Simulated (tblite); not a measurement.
**CH3Cl2STa (SMILES [CH3][Ta](=[S])([Cl])[Cl]) at IPEA1-xTB**

Aim: the vertical ionisation energy of CH3Cl2STa at IPEA1-xTB, from 2 runs. Input form: a Python script.

The calculation is run with tblite 0.8.0.

7 further runs of the same task are left out: 7 set aside as unsound or not needed.

## Step 1: The molecule

CH3Cl2STa: 8 atoms, total charge 0, spin state singlet. SMILES: `[CH3][Ta](=[S])([Cl])[Cl]`. The coordinates come from a PBE0-D4/def2-TZVP relaxation.

Bond lengths: C1–Ta2 2.123 Å, Ta2–S3 2.143 Å, Ta2–Cl4 2.280 Å, Ta2–Cl5 2.281 Å, C1–H6 1.094 Å, C1–H7 1.094 Å, C1–H8 1.097 Å. Some angles: C1–Ta2–S3 103.6°, C1–Ta2–Cl4 106.9°, C1–Ta2–Cl5 106.9°, S3–Ta2–Cl4 111.1°, S3–Ta2–Cl5 111.1°, Cl4–Ta2–Cl5 116.3°, Ta2–C1–H6 110.8°, Ta2–C1–H7 110.8°, Ta2–C1–H8 109.1°, H6–C1–H7 107.9°.

## Step 2: Energy and gradient at IPEA1-xTB

The input, molecule.xyz:

```xyz
8

C     -0.763900    -0.250800     0.803100
Ta     0.660900     0.209300    -0.701400
S      2.339800    -1.024200    -0.199500
Cl    -0.253800    -0.419500    -2.693500
Cl     1.170100     2.420900    -0.476000
H     -1.019000    -1.314900     0.785000
H     -0.369400    -0.016900     1.796700
H     -1.672400     0.339100     0.629700
```

The input, run.py:

```python
import json
import numpy as np
from tblite.interface import Calculator
from tblite.interface import symbols_to_numbers

symbols = list(map(str, np.loadtxt("molecule.xyz", skiprows=2, usecols=0, dtype=str, ndmin=1)))
numbers = np.array(symbols_to_numbers(symbols))
positions = np.loadtxt("molecule.xyz", skiprows=2, usecols=(1, 2, 3), ndmin=2) / 0.52917721

tb = Calculator("IPEA1-xTB", numbers, positions, charge=0, uhf=0)
tb.set("verbosity", 0)
tb.set("accuracy", 0.1)
tb.add("spin-polarization", 1.0)
res = tb.singlepoint()

print(f"Total energy: {res.get('energy') * 27.211386:.8f} eV")
eps = np.atleast_2d(res.get("orbital-energies")) * 27.211386
occ = np.atleast_2d(res.get("orbital-occupations"))
filled = occ.sum(axis=0) if eps.shape[0] == 1 else occ[0]
homo = np.nonzero(filled > 0.5)[0].max()
print(f"HOMO {eps[0, homo]:.4f} eV")
if homo + 1 < eps.shape[1]:
    print(f"LUMO {eps[0, homo + 1]:.4f} eV, gap {eps[0, homo + 1] - eps[0, homo]:.4f} eV")
mu = res.get("dipole") * 2.541746
print(f"dipole: {np.linalg.norm(mu):.4f} D, components " + " ".join(f"{c:.4f}" for c in mu))
q = res.get("charges")
g = res.get("gradient")
print("atom     charge      dE/dx        dE/dy        dE/dz   (Eh/bohr)")
for i, s in enumerate(symbols):
    print(f"{s:<2}{i + 1:<3} {q[i]:9.4f} {g[i, 0]:12.7f} {g[i, 1]:12.7f} {g[i, 2]:12.7f}")
print(f"gradient norm {np.linalg.norm(g):.6f} Eh/bohr")
out = {k: np.asarray(res.get(k)).tolist() for k in ("energy", "gradient", "charges", "dipole", "orbital-energies", "orbital-occupations")}
out.update(symbols=symbols, positions=(positions * 0.529177210903).tolist())
json.dump(out, open("results.json", "w"))
```

On the command line:

```bash
python run.py
```

Standard output:

```text
Total energy: -516.60953212 eV
HOMO -12.1648 eV
LUMO -8.6627 eV, gap 3.5021 eV
dipole: 4.6310 D, components -4.2495 0.8593 1.6277
atom     charge      dE/dx        dE/dy        dE/dz   (Eh/bohr)
C 1     -0.1103   -0.0017483    0.0046912   -0.0047966
Ta2      0.3961   -0.0142123   -0.0484104    0.0710902
S 3     -0.1823   -0.0046632    0.0081780   -0.0074829
Cl4     -0.1370   -0.0119268   -0.0070933   -0.0335788
Cl5     -0.1370    0.0092466    0.0351590   -0.0006063
H 6      0.0572    0.0088151    0.0017868   -0.0098396
H 7      0.0572    0.0095742    0.0033613   -0.0086510
H 8      0.0562    0.0049146    0.0023273   -0.0061351
gradient norm 0.104197 Eh/bohr
```

Run time: 0.24 s. Hardware: 1 thread of Intel Xeon at 2.50GHz (Skylake/Cascade Lake), shared host.

## Step 3: The doublet cation, same level

The input, script.py:

```python
import json
import numpy as np
from tblite.interface import Calculator
from tblite.interface import symbols_to_numbers

geometry = """
C     -0.763900    -0.250800     0.803100
Ta     0.660900     0.209300    -0.701400
S      2.339800    -1.024200    -0.199500
Cl    -0.253800    -0.419500    -2.693500
Cl     1.170100     2.420900    -0.476000
H     -1.019000    -1.314900     0.785000
H     -0.369400    -0.016900     1.796700
H     -1.672400     0.339100     0.629700
"""
lines = [l.split() for l in geometry.strip().splitlines()]
symbols = [l[0] for l in lines]
numbers = np.array(symbols_to_numbers(symbols))
positions = np.array([l[1:4] for l in lines], float) / 0.52917721

calculator = Calculator("IPEA1-xTB", numbers, positions, charge=1, uhf=1)
calculator.set("accuracy", 0.1)
calculator.add("spin-polarization", 1.0)
result = calculator.singlepoint()

print(f"Energy: {result.get('energy') * 27.211386:.8f} eV")
eps = np.atleast_2d(result.get("orbital-energies")) * 27.211386
occ = np.atleast_2d(result.get("orbital-occupations"))
filled = occ.sum(axis=0) if eps.shape[0] == 1 else occ[0]
homo = np.nonzero(filled > 0.5)[0].max()
print("  MO   occupation   energy/eV")
for i in range(max(0, homo - 4), min(eps.shape[1], homo + 5)):
    print(f"{i + 1:4d} {filled[i]:10.4f} {eps[0, i]:12.4f}")
mu = result.get("dipole") * 2.541746
print(f"Dipole moment: {np.linalg.norm(mu):.4f} D, components " + " ".join(f"{c:.4f}" for c in mu))
q = result.get("charges")
g = result.get("gradient")
print("atom     charge      dE/dx        dE/dy        dE/dz   (Eh/bohr)")
for i, s in enumerate(symbols):
    print(f"{s:<2}{i + 1:<3} {q[i]:9.4f} {g[i, 0]:12.7f} {g[i, 1]:12.7f} {g[i, 2]:12.7f}")
print(f"gradient norm {np.linalg.norm(g):.6f} Eh/bohr")
out = {k: np.asarray(result.get(k)).tolist() for k in ("energy", "gradient", "charges", "dipole", "orbital-energies", "orbital-occupations")}
out.update(symbols=symbols, positions=(positions * 0.529177210903).tolist())
json.dump(out, open("results.json", "w"))
```

On the command line:

```bash
python script.py
```

Standard output:

```text
------------------------------------------------------------
  cycle        total energy    energy error   density error
------------------------------------------------------------
      1     -18.15699471080  -1.8269999E+01   4.6581149E-01
      2     -17.94718469671   2.0981001E-01   3.5267480E-01
      3     -18.40455984590  -4.5737515E-01   1.9388681E-01
      4     -18.28580671500   1.1875313E-01   2.0281008E-01
      5     -18.44437581124  -1.5856910E-01   6.3054339E-02
      6     -18.44564689361  -1.2710824E-03   6.0042422E-02
      7     -18.44387844329   1.7684503E-03   5.6221567E-02
      8     -18.45694148734  -1.3063044E-02   1.2680714E-02
      9     -18.45746075435  -5.1926701E-04   5.1018739E-03
     10     -18.45756247169  -1.0171733E-04   1.1977142E-03
     11     -18.45756775166  -5.2799721E-06   1.2367776E-04
     12     -18.45756773131   2.0350051E-08   1.0252206E-04
     13     -18.45756775347  -2.2165910E-08   5.7181249E-05
     14     -18.45756776293  -9.4560946E-09   2.5326111E-05
     15     -18.45756776506  -2.1290134E-09   5.8942177E-06
     16     -18.45756776514  -8.0024876E-11   3.3102691E-06
     17     -18.45756776515  -1.3908874E-11   2.4431263E-06
     18     -18.45756776517  -1.9483082E-11   8.6289040E-07
------------------------------------------------------------

 total:                                   0.028 sec
Energy: -502.25600108 eV
  MO   occupation   energy/eV
  12     1.0000     -17.4802
  13     1.0000     -17.4485
  14     1.0000     -17.0164
  15     1.0000     -16.9374
  16     1.0000     -16.8334
  17     0.0000     -12.9910
  18     0.0000     -12.5320
  19     0.0000     -10.9599
  20     0.0000     -10.6222
Dipole moment: 0.6869 D, components -0.6403 0.1163 0.2199
atom     charge      dE/dx        dE/dy        dE/dz   (Eh/bohr)
C 1     -0.0502    0.0214150    0.0053685   -0.0205562
Ta2      0.6002   -0.0133706   -0.0440620    0.0649832
S 3      0.0610   -0.0059205    0.0060627   -0.0039670
Cl4      0.0159   -0.0161462   -0.0126770   -0.0405446
Cl5      0.0158    0.0121054    0.0436953    0.0034512
H 6      0.1202    0.0012676    0.0010002   -0.0001053
H 7      0.1202    0.0004047   -0.0006775   -0.0014560
H 8      0.1168    0.0002445    0.0012898   -0.0018054
gradient norm 0.107163 Eh/bohr
```

Wall time 0.23 s (1 thread of Intel Xeon at 2.50GHz (Skylake/Cascade Lake), shared host).

## Step 4: Results

At IPEA1-xTB:

```
                                             quantity         value
                      singlet CH3Cl2STa: total energy  -18.98505 Eh
                     singlet CH3Cl2STa: dipole moment        4.63 D
                       singlet CH3Cl2STa: HOMO energy     -12.16 eV
                       singlet CH3Cl2STa: LUMO energy      -8.66 eV
                     singlet CH3Cl2STa: HOMO–LUMO gap       3.50 eV
          singlet CH3Cl2STa: largest force on an atom    4.483 eV/Å
                         doublet cation: total energy  -18.45757 Eh
doublet cation: HOMO energy (as the program lists it)     -16.83 eV
doublet cation: LUMO energy (as the program lists it)     -12.99 eV
             doublet cation: largest force on an atom    4.095 eV/Å
   vertical ionisation energy (to the doublet cation)     14.354 eV
```

Removing an electron at fixed nuclei costs 14.35 eV (1385 kJ/mol). The largest force (singlet CH3Cl2STa) is 4.48 eV/Å: the shape isn't a stationary point for this species at this level. No empirical shift is applied, and without it xTB methods put this difference several eV too high. Mulliken charges (singlet CH3Cl2STa) run from -0.18 on S3 to +0.40 on Ta2.
